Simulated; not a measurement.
# GdBr3: from a guess to a relaxed structure

Where does this trial cell of GdBr3 go when cell and atoms are let free, and does the end survive a random kick?

Program: an electronic-structure code. Level of theory: DFT PBE, scalar-relativistic, plane waves, PAW. These are calculated values, not measurements.

## Step 1: Starting point

It takes space group P6/mmm (No. 191, hexagonal). Conventional cell: a = 3.664 Å, b = 3.664 Å, c = 7.154 Å, α = 90.00°, β = 90.00°, γ = 120.00°. Gd (site symmetry 6/mmm) has 6 Br at 2.12 Å in its first shell of neighbours. Around Br (site symmetry -6m2) lie 3 Br at 2.12 Å and 3 Gd at 2.12 Å. Around Br (site symmetry 6/mmm) lie 2 Gd at 3.58 Å and 6 Br at 3.66 Å.

Structure file:

```xyz
4
Lattice="3.6638 0.0000 0.0000 -1.8319 3.1730 0.0000 0.0000 0.0000 7.1542" Properties=species:S:1:pos:R:3 pbc="T T T"
Gd    0.0000    0.0000    0.0000
Br    0.0000    2.1153    0.0000
Br    1.8319    1.0577    0.0000
Br    0.0000    0.0000    3.5771
```

Recipe of the guess: random cell by space group and Wyckoff sites (P6/mmm, No. 191). Lengths come from tabulated atomic sizes and are only a guess.

## Step 2: A first look at the guess

The input, input.yaml:

```yaml
crystal:
  lattice:
    - [3.66380842, 0.0, 0.0]
    - [-1.83190421, 3.17295116, 0.0]
    - [0.0, 0.0, 7.15417274]
  atoms:
    - { symbol: Gd, position: [0.0, 0.0, 0.0], spin: 7.0 }
    - { symbol: Br, position: [0.33333333, 0.66666667, 0.0] }
    - { symbol: Br, position: [0.66666667, 0.33333333, 0.0] }
    - { symbol: Br, position: [0.0, 0.0, 0.5] }
basis:
  ecutwfc: 420
kpoints:
  mp_grid: { grid: [6, 6, 4] }
hamiltonian:
  xc: pbe
scf:
  occupations: { method: gaussian, width: 0.1 }
  lower_state_search: "off"
output:
  forces: true
  stress: true
  eigenvalues: true
  populations: true
magnetization:
  spin_polarized: true
```

The run is started by

```console
$ dft run input.yaml --threads 1 --pin off --max-ram 2560MiB --backend cpu --events-out ev --progress --plain --runs-dir out
```

The program printed, shortened:

```text
Warning: RAYON_NUM_THREADS=1 ignored (pool sized by the plan → 1); use --threads N
Gd: projections on atomic orbitals take those of the free atom [Kr 4d10] 4f7 5s2 5p6 5d1 6s2, of charge +0.00 (hamiltonian.pseudopotentials.projection_atoms); the dataset's partial waves leave at most 2.5e-4 of an orbital's norm unspanned inside its sphere
[...]
Pseudopotentials: kind: paw
Pseudopotential: Gd, paw, valence charge 18, recommended cutoff 420 eV (normal), Gd.paw
Pseudopotential: Br, paw, valence charge 7, recommended cutoff 420 eV (normal), Br.paw
Functional definition: PBE
[...]
Crystal: 4 atoms, lattice volume = 83.168 Å³
[...]
--- Forces (eV/Å), atoms counted from 1 ---
  atom   1  Gd    -0.00000000     0.00000000     0.00000000
  atom   2  Br    -0.00000000     0.00000000     0.00000000
  atom   3  Br    -0.00000000    -0.00000000     0.00000000
  atom   4  Br     0.00000000    -0.00000000     0.00000000
[...]
--- Stress (GPa, compression-positive) ---
      210.448440       0.000000       0.000000
        0.000000     210.448440       0.000000
        0.000000       0.000000     -14.006592
  P = ⅓ Tr σ = 135.6301 GPa (1356.301 kbar)
--- Band table (eV; the first three rows and the last of 42) ---
[... band rows left out ...]
[...]
--- Löwdin populations: 4 sites ---
  site symbol       q [e]    m [muB]
     0     Gd     19.7577     6.0586
     1     Br      5.6074    -0.0389
     2     Br      5.6074    -0.0389
     3     Br      7.3923    -0.0281
  spilling = 0.016288 (of n_electrons = 39.000000)
```

It took 32 s on 1 thread of Arm Neoverse N1, shared host; peak memory 0.39 GiB.

By site:

| atom | moment in the atom's sphere (μB) | Löwdin electrons |
| --- | --- | --- |
| Gd1 | 5.77 | 19.76 |
| Br2 | -0.05 | 5.61 |
| Br3 | -0.05 | 5.61 |
| Br4 | -0.03 | 7.39 |

The Löwdin counts miss 0.64 of the 39 electrons, which the atomic orbitals do not span, so they are no charges.

The probe gives pressure 135.6 GPa, largest force 0.00 eV/Å, gap on this mesh none (metal). A guess like this is first relaxed loosely on the coarse mesh.

(Continued in part 2 of 4.)
